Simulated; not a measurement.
# K2Cl: one candidate structure, part 2 of 4

Aim: relax K2Cl from this start, anti-CaCl2 type (Pnnm, No. 58), and see where it ends.

DFT PBE, scalar-relativistic, plane waves, PAW. Earlier steps stand in the parts before.

### Step 3. Rough relaxation on the coarse mesh

Input file input.yaml:

```yaml
crystal:
  lattice:
    - [6.7032708348, 0.0, 0.0]
    - [0.0, 6.9073768378, 0.0]
    - [0.0, 0.0, 4.5118169081]
  atoms:
    - { symbol: K, position: [0.225, 0.825, 0.5] }
    - { symbol: K, position: [0.725, 0.675, 0.0] }
    - { symbol: K, position: [0.775, 0.175, 0.5] }
    - { symbol: K, position: [0.275, 0.325, 0.0] }
    - { symbol: Cl, position: [0.5, 0.5, 0.5] }
    - { symbol: Cl, position: [0.0, 0.0, 0.0] }
basis:
  ecutwfc: 420
kpoints:
  mp_grid: { grid: [4, 4, 4] }
hamiltonian:
  xc: pbe
scf:
  occupations: { method: gaussian, width: 0.1 }
  lower_state_search: "off"
output:
  forces: true
  stress: true
  eigenvalues: true
relax:
  adjacent_minimum: "off"
  f_tol: 0.04
  max_steps: 70
  cell: { stress_tol: 0.4 }
```

Command:

```console
$ dft run input.yaml --threads 1 --pin off --max-ram 2560MiB --backend cpu --events-out ev --progress --plain --runs-dir out
```

Standard output:

```text
Warning: RAYON_NUM_THREADS=1 ignored (pool sized by the plan → 1); use --threads N
Engine: dft, x86_64-unknown-linux-gnu
Pseudopotentials: kind: paw
Pseudopotential: K, paw, valence charge 9, recommended cutoff 420 eV (normal), K.paw
Pseudopotential: Cl, paw, valence charge 7, recommended cutoff 420 eV (normal), Cl.paw
Functional definition: PBE
  parameter kappa = 0.804
  parameter beta = 0.06672455060314922
  exchange = pbe_x(kappa = kappa, mu = beta*pi^2/3)
  correlation = pbe_c(beta = beta)
Crystal: 6 atoms, lattice volume = 208.906 Å³
Basis set: ecut = 420 eV, 4103 PW (Γ), exchange–correlation on 90×96×64 points (8 copies of the dense FFT grid, shifted against one another)
Bands: 31, of which v1, the nominal top of the filled ones, is band 25 counted from 1 (24 counted from 0)
Symmetry: 8 space group operations
Space group: Pnnm (ITA 58), of the structure as read, at distance tolerance 5.9e-5 Å
k-points: 27 of 64
Non-local potential: K, projectors of the file, l = 0: 3, l = 1: 2, l = 2: 2
Non-local potential: Cl, projectors of the file, l = 0: 2, l = 1: 2, l = 2: 2
PAW form: soft (Blöchl's): semilocal exchange-correlation on the pseudo side does not see the compensation charge
PAW one-centre angular grid: K, 110 points (default); XC on 64 Gauss nodes
PAW one-centre angular grid: Cl, 110 points (default); XC on 64 Gauss nodes
Initial density: superposition of atomic densities (neutral atoms: chi_scale 0, normalization atom), corrected by the library's trained network
Initial wavefunctions: pseudopotential atomic-orbital guess
Functional: x = pbe(κ = 0.804, μ = 0.2195149727645171), c = pbe(β = 0.06672455060314922)
SCF iter   1: F=—  HF=-8316.378601 eV  |F-HF|=—  |Δ(HF+E_count)|=         —  Δρ=2.58e-3  dr2=4.17e-2  ethr=1.77e-3  ⟨swp⟩=7.8  Hψ=3995  notcnv=0
preconditioner: auto → Resta (q_TF=auto, 2.150 Å⁻¹)  ε∞=2.4  [insulator: Δε(μ)=0.153 eV  Ē_g=13.341 eV  σ=0.100 eV  W_gap=0.72  n_scr=38 (ndim 8)  ℏωp=15.8 eV  f_vac=0.000  D(μ)=2.13/eV (n_scr^D=8)  ε∞_Penn≈2.4]
SCF iter   2: F=—  HF=-8316.363365 eV  |F-HF|=—  |Δ(HF+E_count)|=   1.52e-2  Δρ=1.29e-3  dr2=9.36e-3  ethr=8.35e-5  ⟨swp⟩=2.0  Hψ=1221  notcnv=0
SCF iter   3: F=—  HF=-8316.361487 eV  |F-HF|=—  |Δ(HF+E_count)|=   1.88e-3  Δρ=4.38e-4  dr2=1.02e-3  ethr=1.87e-5  ⟨swp⟩=2.6  Hψ=1149  notcnv=0
SCF iter   4: F=—  HF=-8316.361485 eV  |F-HF|=—  |Δ(HF+E_count)|=   1.11e-6  Δρ=9.76e-5  dr2=2.55e-5  ethr=2.04e-6  ⟨swp⟩=2.3  Hψ=1139  notcnv=0
SCF iter   5: F=—  HF=-8316.361621 eV  |F-HF|=—  |Δ(HF+E_count)|=   1.36e-4  Δρ=2.60e-5  dr2=2.48e-6  ethr=5.09e-8  ⟨swp⟩=2.5  Hψ=1430  notcnv=0
SCF iter   6: F=-8316.361623 eV  HF=-8316.361623 eV  |F-HF|=4.23e-8  |Δ(HF+E_count)|=   1.18e-6  Δρ=5.19e-6  dr2=5.79e-8  ethr=2.00e-10  ⟨swp⟩=9.6  Hψ=4725  notcnv=0
SCF 1 converged in 6 iterations: F = -8316.361623 eV  dr2 = 5.79e-8
relax step   1: F+E_penalty+E_count = -8316.36162267 eV  Δ(F+E_penalty+E_count) = +0.000e0 eV  max|allowed force component| = 7.525e-2 eV/Å  Δτ_max = 0.0000 Å  P = +4.951 GPa  Ω = 208.906 Å³  (6 SCF iters, dr2 threshold 1.00e-7 eV, accepted)
Crystal: 6 atoms, lattice volume = 232.951 Å³
Basis set: ecut = 420 eV, 4553 PW (Γ), exchange–correlation on 90×96×64 points (8 copies of the dense FFT grid, shifted against one another)
Initial density: handed on by an earlier stage of this run
Initial wavefunctions: those handed on with the density
iter 1 solved again at ethr=7.47e-5 eV; its pass at ethr=3.10e-3 eV (dr2=3.73e-2 eV) is discarded
SCF iter   1: F=—  HF=-8316.963694 eV  |F-HF|=—  |Δ(HF+E_count)|=         —  Δρ=2.72e-3  dr2=4.01e-2  ethr=7.47e-5  ⟨swp⟩=2.2  Hψ=4933  notcnv=0
preconditioner: auto → Resta (q_TF=auto, 2.111 Å⁻¹)  ε∞=2.9  [insulator: Δε(μ)=0.142 eV  Ē_g=6.604 eV  σ=0.100 eV  W_gap=0.68  n_scr=38 (ndim 8)  ℏωp=9.1 eV  f_vac=0.010  D(μ)=2.40/eV (n_scr^D=8)  ε∞_Penn≈2.9]
SCF iter   2: F=—  HF=-8316.950925 eV  |F-HF|=—  |Δ(HF+E_count)|=   1.28e-2  Δρ=1.31e-3  dr2=8.67e-3  ethr=7.47e-5  ⟨swp⟩=3.0  Hψ=1449  notcnv=0
SCF iter   3: F=—  HF=-8316.948186 eV  |F-HF|=—  |Δ(HF+E_count)|=   2.74e-3  Δρ=4.26e-4  dr2=9.06e-4  ethr=1.73e-5  ⟨swp⟩=2.6  Hψ=1239  notcnv=0
SCF iter   4: F=—  HF=-8316.948129 eV  |F-HF|=—  |Δ(HF+E_count)|=   5.62e-5  Δρ=9.15e-5  dr2=3.45e-5  ethr=1.81e-6  ⟨swp⟩=2.0  Hψ=1021  notcnv=0
SCF iter   5: F=—  HF=-8316.948324 eV  |F-HF|=—  |Δ(HF+E_count)|=   1.95e-4  Δρ=3.00e-5  dr2=3.23e-6  ethr=6.91e-8  ⟨swp⟩=2.0  Hψ=1432  notcnv=0  defer=1
SCF iter   6: F=-8316.948324 eV  HF=-8316.948324 eV  |F-HF|=5.14e-8  |Δ(HF+E_count)|=   2.15e-7  Δρ=7.55e-6  dr2=1.73e-7  ethr=1.20e-9  ⟨swp⟩=7.7  Hψ=3974  notcnv=0
SCF 2 converged in 6 iterations: F = -8316.948324 eV  dr2 = 1.73e-7
relax step   2: F+E_penalty+E_count = -8316.94832437 eV  Δ(F+E_penalty+E_count) = -5.867e-1 eV  max|allowed force component| = 3.183e-2 eV/Å  Δτ_max = 0.0282 Å  P = +2.460 GPa  Ω = 232.951 Å³  energy of the carried Pulay correction = -2.215e-4 eV  (6 SCF iters, dr2 threshold 6.00e-7 eV, accepted)
Crystal: 6 atoms, lattice volume = 256.354 Å³
Basis set: ecut = 420 eV, 5031 PW (Γ), exchange–correlation on 90×96×64 points (8 copies of the dense FFT grid, shifted against one another)
iter 1 solved again at ethr=8.30e-5 eV; its pass at ethr=3.10e-3 eV (dr2=4.15e-2 eV) is discarded
SCF iter   1: F=—  HF=-8317.253020 eV  |F-HF|=—  |Δ(HF+E_count)|=         —  Δρ=2.83e-3  dr2=4.38e-2  ethr=8.30e-5  ⟨swp⟩=2.2  Hψ=4893  notcnv=0
preconditioner: auto → LDOS  [insulator: Δε(μ)=0.113 eV  Ē_g=6.379 eV  σ=0.100 eV  W_gap=0.57  n_scr=38 (ndim 8)  ℏωp=8.7 eV  f_vac=0.012  D(μ)=2.92/eV (n_scr^D=10)  ε∞_Penn≈2.9  β→1.0]
SCF iter   2: F=—  HF=-8317.240652 eV  |F-HF|=—  |Δ(HF+E_count)|=   1.24e-2  Δρ=2.30e-3  dr2=1.41e-2  ethr=8.30e-5  ⟨swp⟩=2.0  Hψ=1656  notcnv=0
preconditioner: auto → Resta (q_TF=auto, 2.078 Å⁻¹)  ε∞=2.9  [insulator: Δε(μ)=0.109 eV  Ē_g=6.221 eV  σ=0.100 eV  W_gap=0.56  n_scr=38 (ndim 8)  ℏωp=8.7 eV  f_vac=0.006  D(μ)=2.98/eV (n_scr^D=10)  ε∞_Penn≈2.9  β→0.5]
SCF iter   3: F=—  HF=-8317.235884 eV  |F-HF|=—  |Δ(HF+E_count)|=   4.77e-3  Δρ=4.53e-4  dr2=1.31e-3  ethr=2.82e-5  ⟨swp⟩=2.0  Hψ=1480  notcnv=0  defer=1
SCF iter   4: F=—  HF=-8317.235668 eV  |F-HF|=—  |Δ(HF+E_count)|=   2.16e-4  Δρ=1.15e-4  dr2=1.04e-4  ethr=2.62e-6  ⟨swp⟩=2.6  Hψ=1214  notcnv=0  defer=1
SCF iter   5: F=—  HF=-8317.235774 eV  |F-HF|=—  |Δ(HF+E_count)|=   1.06e-4  Δρ=3.90e-5  dr2=9.45e-6  ethr=2.08e-7  ⟨swp⟩=2.5  Hψ=1206  notcnv=0  defer=1
SCF iter   6: F=-8317.235773 eV  HF=-8317.235773 eV  |F-HF|=7.94e-8  |Δ(HF+E_count)|=   2.54e-7  Δρ=7.35e-6  dr2=1.62e-7  ethr=1.20e-9  ⟨swp⟩=7.2  Hψ=4095  notcnv=0
SCF 3 converged in 6 iterations: F = -8317.235773 eV  dr2 = 1.62e-7
relax step   3: F+E_penalty+E_count = -8317.23577346 eV  Δ(F+E_penalty+E_count) = -2.874e-1 eV  max|allowed force component| = 1.134e-2 eV/Å  Δτ_max = 0.0391 Å  P = +0.939 GPa  Ω = 256.354 Å³  energy of the carried Pulay correction = -4.153e-4 eV  (6 SCF iters, dr2 threshold 6.00e-7 eV, accepted)
Crystal: 6 atoms, lattice volume = 274.242 Å³
Basis set: ecut = 420 eV, 5325 PW (Γ), exchange–correlation on 90×96×64 points (8 copies of the dense FFT grid, shifted against one another)
iter 1 solved again at ethr=7.86e-5 eV; its pass at ethr=3.10e-3 eV (dr2=3.93e-2 eV) is discarded
SCF iter   1: F=—  HF=-8317.339710 eV  |F-HF|=—  |Δ(HF+E_count)|=         —  Δρ=2.94e-3  dr2=4.01e-2  ethr=7.86e-5  ⟨swp⟩=2.1  Hψ=4919  notcnv=0
preconditioner: auto → LDOS  [metal: Δε(μ)=0.076 eV  Ē_g=6.178 eV  σ=0.100 eV  W_gap=0.40  n_scr=38 (ndim 8)  ℏωp=8.4 eV  f_vac=0.011  D(μ)=3.48/eV (n_scr^D=10)  β→1.0]
SCF iter   2: F=—  HF=-8317.330681 eV  |F-HF|=—  |Δ(HF+E_count)|=   9.03e-3  Δρ=2.64e-3  dr2=1.75e-2  ethr=7.86e-5  ⟨swp⟩=2.0  Hψ=1606  notcnv=0
preconditioner: auto → Kerker (q_TF=auto, 2.054 Å⁻¹)  [metal: Δε(μ)=0.074 eV  Ē_g=6.062 eV  σ=0.100 eV  W_gap=0.39  n_scr=38 (ndim 8)  ℏωp=8.4 eV  f_vac=0.007  D(μ)=3.53/eV (n_scr^D=10)  β→0.5]
SCF iter   3: F=—  HF=-8317.324509 eV  |F-HF|=—  |Δ(HF+E_count)|=   6.17e-3  Δρ=4.85e-4  dr2=1.58e-3  ethr=3.49e-5  ⟨swp⟩=2.0  Hψ=1312  notcnv=0
SCF iter   4: F=—  HF=-8317.324121 eV  |F-HF|=—  |Δ(HF+E_count)|=   3.88e-4  Δρ=1.51e-4  dr2=3.21e-4  ethr=3.15e-6  ⟨swp⟩=1.9  Hψ=1005  notcnv=0
SCF iter   5: F=—  HF=-8317.324149 eV  |F-HF|=—  |Δ(HF+E_count)|=   2.80e-5  Δρ=6.33e-5  dr2=4.08e-5  ethr=6.43e-7  ⟨swp⟩=2.0  Hψ=1005  notcnv=0
SCF iter   6: F=—  HF=-8317.324144 eV  |F-HF|=—  |Δ(HF+E_count)|=   5.49e-6  Δρ=2.44e-5  dr2=3.36e-6  ethr=8.16e-8  ⟨swp⟩=2.9  Hψ=1484  notcnv=0
SCF iter   7: F=-8317.324145 eV  HF=-8317.324145 eV  |F-HF|=1.74e-7  |Δ(HF+E_count)|=   7.62e-7  Δρ=6.17e-6  dr2=1.59e-7  ethr=1.20e-9  ⟨swp⟩=8.0  Hψ=3583  notcnv=0
SCF 4 converged in 7 iterations: F = -8317.324145 eV  dr2 = 1.59e-7
relax step   4: F+E_penalty+E_count = -8317.32414468 eV  Δ(F+E_penalty+E_count) = -8.837e-2 eV  max|allowed force component| = 2.123e-2 eV/Å  Δτ_max = 0.0568 Å  P = +0.129 GPa  Ω = 274.242 Å³  energy of the carried Pulay correction = -5.509e-4 eV  (7 SCF iters, dr2 threshold 6.00e-7 eV, accepted)
Crystal: 6 atoms, lattice volume = 278.472 Å³
Basis set: ecut = 420 eV, 5417 PW (Γ), exchange–correlation on 90×96×64 points (8 copies of the dense FFT grid, shifted against one another)
iter 1 solved again at ethr=3.38e-5 eV; its pass at ethr=3.10e-3 eV (dr2=1.69e-2 eV) is discarded
SCF iter   1: F=—  HF=-8317.338560 eV  |F-HF|=—  |Δ(HF+E_count)|=         —  Δρ=2.12e-3  dr2=1.61e-2  ethr=3.38e-5  ⟨swp⟩=1.6  Hψ=4384  notcnv=0
preconditioner: auto → Kerker (q_TF=auto, 2.049 Å⁻¹)  [metal: Δε(μ)=0.061 eV  Ē_g=6.062 eV  σ=0.100 eV  W_gap=0.33  n_scr=38 (ndim 8)  ℏωp=8.3 eV  f_vac=0.006  D(μ)=3.69/eV (n_scr^D=10)]
SCF iter   2: F=—  HF=-8317.333645 eV  |F-HF|=—  |Δ(HF+E_count)|=   4.91e-3  Δρ=9.14e-4  dr2=3.75e-3  ethr=3.22e-5  ⟨swp⟩=2.0  Hψ=1134  notcnv=0
SCF iter   3: F=—  HF=-8317.332293 eV  |F-HF|=—  |Δ(HF+E_count)|=   1.35e-3  Δρ=2.48e-4  dr2=3.29e-4  ethr=7.50e-6  ⟨swp⟩=2.0  Hψ=1292  notcnv=0
SCF iter   4: F=—  HF=-8317.332204 eV  |F-HF|=—  |Δ(HF+E_count)|=   8.87e-5  Δρ=7.09e-5  dr2=2.73e-5  ethr=6.58e-7  ⟨swp⟩=2.6  Hψ=1350  notcnv=0
SCF iter   5: F=—  HF=-8317.331720 eV  |F-HF|=—  |Δ(HF+E_count)|=   4.85e-4  Δρ=2.22e-5  dr2=4.03e-6  ethr=5.47e-8  ⟨swp⟩=2.6  Hψ=1408  notcnv=0
SCF iter   6: F=—  HF=-8317.331834 eV  |F-HF|=—  |Δ(HF+E_count)|=   1.14e-4  Δρ=9.42e-6  dr2=9.76e-7  ethr=8.07e-9  ⟨swp⟩=2.0  Hψ=1028  notcnv=0
SCF iter   7: F=—  HF=-8317.331834 eV  |F-HF|=—  |Δ(HF+E_count)|=   5.51e-9  Δρ=3.88e-6  dr2=1.12e-7  ethr=1.95e-9  ⟨swp⟩=2.9  Hψ=1340  notcnv=0
SCF iter   8: F=—  HF=-8317.331834 eV  |F-HF|=—  |Δ(HF+E_count)|=   3.78e-8  Δρ=1.19e-6  dr2=8.48e-9  ethr=2.24e-10  ⟨swp⟩=3.0  Hψ=1425  notcnv=0
SCF iter   9: F=-8317.331834 eV  HF=-8317.331834 eV  |F-HF|=7.86e-10  |Δ(HF+E_count)|=   1.16e-8  Δρ=3.75e-7  dr2=8.31e-10  ethr=7.68e-12  ⟨swp⟩=5.3  Hψ=2727  notcnv=0
SCF 5 converged in 9 iterations: F = -8317.331834 eV  dr2 = 8.31e-10
relax step   5: F+E_penalty+E_count = -8317.33183419 eV  Δ(F+E_penalty+E_count) = -7.690e-3 eV  max|allowed force component| = 1.498e-2 eV/Å  Δτ_max = 0.0513 Å  P = -0.029 GPa  Ω = 278.472 Å³  energy of the carried Pulay correction = -5.816e-4 eV  (9 SCF iters, accepted)
Crystal: 6 atoms, lattice volume = 278.893 Å³
Basis set: ecut = 420 eV, 5433 PW (Γ), exchange–correlation on 90×96×64 points (8 copies of the dense FFT grid, shifted against one another)
iter 1 solved again at ethr=1.64e-5 eV; its pass at ethr=3.10e-3 eV (dr2=8.18e-3 eV) is discarded
SCF iter   1: F=—  HF=-8317.337052 eV  |F-HF|=—  |Δ(HF+E_count)|=         —  Δρ=1.55e-3  dr2=8.25e-3  ethr=1.64e-5  ⟨swp⟩=1.3  Hψ=4364  notcnv=0
preconditioner: auto → Kerker (q_TF=auto, 2.049 Å⁻¹)  [metal: Δε(μ)=0.056 eV  Ē_g=6.041 eV  σ=0.100 eV  W_gap=0.30  n_scr=38 (ndim 8)  ℏωp=8.3 eV  f_vac=0.005  D(μ)=3.77/eV (n_scr^D=10)]
SCF iter   2: F=—  HF=-8317.334486 eV  |F-HF|=—  |Δ(HF+E_count)|=   2.57e-3  Δρ=6.57e-4  dr2=1.81e-3  ethr=1.64e-5  ⟨swp⟩=2.0  Hψ=1161  notcnv=0
SCF iter   3: F=—  HF=-8317.333819 eV  |F-HF|=—  |Δ(HF+E_count)|=   6.66e-4  Δρ=1.74e-4  dr2=1.32e-4  ethr=3.61e-6  ⟨swp⟩=2.0  Hψ=1292  notcnv=0
SCF iter   4: F=—  HF=-8317.333792 eV  |F-HF|=—  |Δ(HF+E_count)|=   2.76e-5  Δρ=4.25e-5  dr2=7.38e-6  ethr=2.64e-7  ⟨swp⟩=2.6  Hψ=1218  notcnv=0
SCF iter   5: F=—  HF=-8317.333445 eV  |F-HF|=—  |Δ(HF+E_count)|=   3.46e-4  Δρ=1.07e-5  dr2=4.80e-7  ethr=1.48e-8  ⟨swp⟩=2.6  Hψ=1333  notcnv=0
SCF iter   6: F=—  HF=-8317.333555 eV  |F-HF|=—  |Δ(HF+E_count)|=   1.10e-4  Δρ=3.25e-6  dr2=6.68e-8  ethr=9.61e-10  ⟨swp⟩=2.1  Hψ=1335  notcnv=0
SCF iter   7: F=—  HF=-8317.333555 eV  |F-HF|=—  |Δ(HF+E_count)|=   6.06e-8  Δρ=1.22e-6  dr2=1.15e-8  ethr=1.34e-10  ⟨swp⟩=3.0  Hψ=1451  notcnv=0
SCF iter   8: F=-8317.333555 eV  HF=-8317.333555 eV  |F-HF|=9.59e-10  |Δ(HF+E_count)|=   4.81e-9  Δρ=4.55e-7  dr2=1.78e-9  ethr=7.68e-12  ⟨swp⟩=4.8  Hψ=3015  notcnv=0
SCF 6 converged in 8 iterations: F = -8317.333555 eV  dr2 = 1.78e-9
relax step   6: F+E_penalty+E_count = -8317.33355514 eV  Δ(F+E_penalty+E_count) = -1.721e-3 eV  max|allowed force component| = 5.734e-3 eV/Å  Δτ_max = 0.0383 Å  P = -0.041 GPa  Ω = 278.893 Å³  energy of the carried Pulay correction = -5.846e-4 eV  (8 SCF iters, accepted)
Basis set: ecut = 420 eV, 5433 PW (Γ), exchange–correlation on 108×108×64 points (8 copies of the dense FFT grid, shifted against one another)
Initial wavefunctions: pseudopotential atomic-orbital guess (no wavefunctions were taken with the density)
iter 1 solved again at ethr=8.74e-8 eV; its pass at ethr=3.10e-3 eV (dr2=4.37e-5 eV) is discarded
SCF iter   1: F=—  HF=-8317.343222 eV  |F-HF|=—  |Δ(HF+E_count)|=         —  Δρ=3.30e-4  dr2=4.55e-5  ethr=8.74e-8  ⟨swp⟩=3.2  Hψ=6209  notcnv=0
preconditioner: auto → Kerker (q_TF=auto, 2.049 Å⁻¹)  [metal: Δε(μ)=0.055 eV  Ē_g=6.038 eV  σ=0.100 eV  W_gap=0.30  n_scr=38 (ndim 8)  ℏωp=8.3 eV  f_vac=0.005  D(μ)=3.78/eV (n_scr^D=10)]
SCF iter   2: F=—  HF=-8317.343695 eV  |F-HF|=—  |Δ(HF+E_count)|=   4.72e-4  Δρ=1.71e-4  dr2=1.14e-5  ethr=8.74e-8  ⟨swp⟩=2.8  Hψ=1433  notcnv=0
SCF iter   3: F=—  HF=-8317.343866 eV  |F-HF|=—  |Δ(HF+E_count)|=   1.72e-4  Δρ=1.06e-5  dr2=8.99e-8  ethr=2.27e-8  ⟨swp⟩=2.3  Hψ=1483  notcnv=0
SCF iter   4: F=—  HF=-8317.344102 eV  |F-HF|=—  |Δ(HF+E_count)|=   2.36e-4  Δρ=1.08e-6  dr2=7.22e-9  ethr=1.80e-10  ⟨swp⟩=2.0  Hψ=1430  notcnv=0
SCF iter   5: F=-8317.344102 eV  HF=-8317.344102 eV  |F-HF|=7.09e-10  |Δ(HF+E_count)|=   2.04e-9  Δρ=3.63e-7  dr2=2.04e-9  ethr=7.68e-12  ⟨swp⟩=7.0  Hψ=3228  notcnv=0
SCF 7 converged in 5 iterations: F = -8317.344102 eV  dr2 = 2.04e-9
relax step   7: F+E_penalty+E_count = -8317.34410207 eV  Δ(F+E_penalty+E_count) = -1.055e-2 eV  max|allowed force component| = 5.838e-3 eV/Å  Δτ_max = 0.0000 Å  P = +0.031 GPa  Ω = 278.893 Å³  stress off target by 1.10e-1 GPa  SCF on the basis re-selected at this cell (its energy is not comparable with the rows above)  (5 SCF iters)
basis re-selected at this cell: Δ(F+E_penalty+E_count) = -1.055e-2 eV, ΔP = +0.072 GPa vs the last step (what re-selecting the basis moved, of the pressure what is left beyond the Pulay correction that the steps carried, after the strain that the cell walked since its last selection, with what the two solves' SCF thresholds leave and, on support functions, any second-order correction that the steps lacked; it is no measure of the basis error at this ecutwfc). The dense FFT grid was sized anew with the basis: this SCF ran on 54×54×32 points, the steps before it on 45×48×32, so part of this shift can come from that change (see relax.cell in the input reference). This SCF's stress stands 1.10e-1 GPa from its target on what of the cell is left free (relax.cell.stress_tol is 4.00e-1 GPa) and its largest allowed force component is 5.84e-3 eV/Å (relax.f_tol is 4.00e-2 eV/Å): within both
SCF converged after 5 iterations
Free energy (F): -8317.344102 eV
Harris-Foulkes:  -8317.344102 eV  (|F-HF|=7.09e-10)
Internal energy: -8317.325198 eV  (E = F + TS)
E sigma→0 (E₀):  -8317.334650 eV
Entropy (-TS):   -0.018904 eV (-3.151 meV/atom)
Fermi energy:    3.406905 eV
--- Per-component energies (eV) ---
  E_band       = -586.849443
  E_kinetic    = 1335.449871
  E_local      = -3499.629636  (includes V_loc(G=0)·N_el)
  E_nonlocal   = 107.951580
  E_hartree    = 1239.959261
  E_xc         = -753.449266
  E_vxc        = -901.562094  (∫ρ·V_xc dr)
  E_paw        = -4445.748626  (= ΣΔE_a)
  E_vpaw       = -108.976863  (= ΣTr[D̂ρ^β])
  E_aug_tail   = 0.000167  (compensation charges beyond the density's cutoff)
  E_ewald      = -2301.858548
  E_smearing   = -0.018904  (= −TS)
  E_closure    = 0.000000  (closes the sum)
  Σ components = -8317.344102   (vs F -8317.344102, Δ=0.00e0)
--- Forces (eV/Å), atoms counted from 1 ---
  atom   1  K     -0.00583822     0.00326177     0.00000000
  atom   2  K     -0.00583822    -0.00326177     0.00000000
  atom   3  K      0.00583822    -0.00326177    -0.00000000
  atom   4  K      0.00583822     0.00326177    -0.00000000
  atom   5  Cl     0.00000000     0.00000000     0.00000000
  atom   6  Cl    -0.00000000     0.00000000    -0.00000000
  max |Σ_I F_I| component: 8.67e-19 eV/Å
--- Stress (GPa, compression-positive) ---
        0.109563      -0.000000      -0.000000
       -0.000000       0.030449      -0.000000
       -0.000000      -0.000000      -0.046655
  P = ⅓ Tr σ = 0.0311 GPa (0.311 kbar)
--- Band table (eV; the first three rows and the last of 27) ---
  k-point 0: bands = ["-28.7107", "-28.7055", "-28.7054", "-28.7027", "-13.3267", "-13.0937", "-12.2494", "-12.2297", "-12.2287", "-12.2085", "-12.1851", "-12.1844", "-12.1774", "-12.1734", "-12.1550", "-12.1545", "-12.1378", "-11.9166", "-1.6743", "-1.6692", "-1.4412", "-1.4332", "-1.3316", "-1.2518", "1.9662", "3.6788", "4.8943", "4.9722", "5.0949", "6.1550", "6.6602"]
  k-point 1: bands = ["-28.7084", "-28.7045", "-28.7043", "-28.7028", "-13.2881", "-13.1263", "-12.2364", "-12.2235", "-12.2196", "-12.2185", "-12.2136", "-12.2126", "-12.1855", "-12.1639", "-12.1583", "-12.1579", "-12.1345", "-11.9472", "-1.5893", "-1.5842", "-1.5563", "-1.4747", "-1.4344", "-1.4271", "2.5642", "3.9519", "4.9665", "5.0369", "5.1959", "6.1598", "6.9057"]
  k-point 2: bands = ["-28.7045", "-28.7045", "-28.7034", "-28.7034", "-13.2055", "-13.2055", "-12.2420", "-12.2420", "-12.2085", "-12.2085", "-12.2053", "-12.2053", "-12.2029", "-12.2029", "-12.1642", "-12.1642", "-12.0468", "-12.0468", "-1.7120", "-1.7120", "-1.4696", "-1.4696", "-1.4582", "-1.4582", "3.9707", "3.9707", "4.7887", "4.7887", "5.1235", "5.1235", "6.8742"]
  k-point 26: bands = ["-28.7044", "-28.7044", "-28.7035", "-28.7035", "-13.2083", "-13.2083", "-12.2616", "-12.2616", "-12.2034", "-12.2034", "-12.1910", "-12.1910", "-12.1754", "-12.1754", "-12.1639", "-12.1639", "-12.0711", "-12.0711", "-1.7083", "-1.7083", "-1.4785", "-1.4785", "-1.4622", "-1.4622", "4.3589", "4.3589", "4.5119", "4.5119", "5.6177", "5.6177", "6.1913"]
--- Relaxed structure (6 steps of the walk, 6 accepted, 1 SCFs on fresh bases) ---
  F+E_penalty+E_count = -8317.34410207 eV   max|allowed force component| = 5.838e-3 eV/Å   (the final SCF, on the basis selected at the relaxed cell)
  cell:  # Å, volume = 278.8926 Å³
    - [7.771460721369874, -4.759465531952635e-34, 1.6862106456060764e-33]
    - [-4.904385155533995e-34, 7.881394768901948, 5.759877071981906e-17]
    - [1.13494947301957e-33, 3.7622836240425105e-17, 4.55335267308722]
  atoms:
    - { symbol: K, position: [0.21362439025032867, 0.7992471156924892, 0.4999999999999999] }
    - { symbol: K, position: [0.7136243902503286, 0.7007528843075108, 2.1886070481777882e-18] }
    - { symbol: K, position: [0.7863756097496712, 0.20075288430751062, 0.4999999999999999] }
    - { symbol: K, position: [0.2863756097496713, 0.2992471156924893, -2.188607048177789e-18] }
    - { symbol: Cl, position: [0.49999999999999994, 0.5, 0.4999999999999999] }
    - { symbol: Cl, position: [-6.469690389693821e-20, -2.5114070315140296e-19, 2.9346865436607774e-35] }
```

Run time: 36 s. Hardware: 1 thread of Intel Xeon 6975P-C (Granite Rapids), shared host; peak memory 0.56 GiB.

The steps of the relaxation:

| step | E - E(step 1) (eV/cell) | largest force component (eV/Å) | pressure (GPa) | volume (Å³) |
| --- | --- | --- | --- | --- |
| 1 | 0.0000 | 0.0752 | 4.95 | 208.91 |
| 2 | -0.5867 | 0.0318 | 2.46 | 232.95 |
| 3 | -0.8741 | 0.0113 | 0.94 | 256.35 |
| 4 | -0.9625 | 0.0212 | 0.13 | 274.24 |
| 5 | -0.9702 | 0.0150 | -0.03 | 278.47 |
| 6 | -0.9719 | 0.0057 | -0.04 | 278.89 |
| 7 | -0.9825 | 0.0058 | 0.03 | 278.89 |

Step 1 is the start. Step 7 repeats the geometry before it on a plane-wave basis chosen anew for that cell, so its energy need not be comparable with the rows above.

|  | before | after | change |
| --- | --- | --- | --- |
| a (Å) | 6.703 | 7.771 | +15.9 % |
| b (Å) | 6.907 | 7.881 | +14.1 % |
| c (Å) | 4.512 | 4.553 | +0.9 % |
| volume (Å³/atom) | 34.82 | 46.48 | +33.5 % |
| shortest distance (Å) | 2.905 | 3.232 | +11.2 % |
| space group (0.01 Å) | Pnnm | Pnnm | same |

Forces and stress were held to the start's 8 operations: a distortion of lower symmetry was not tested.

[end of part 2 of 4]
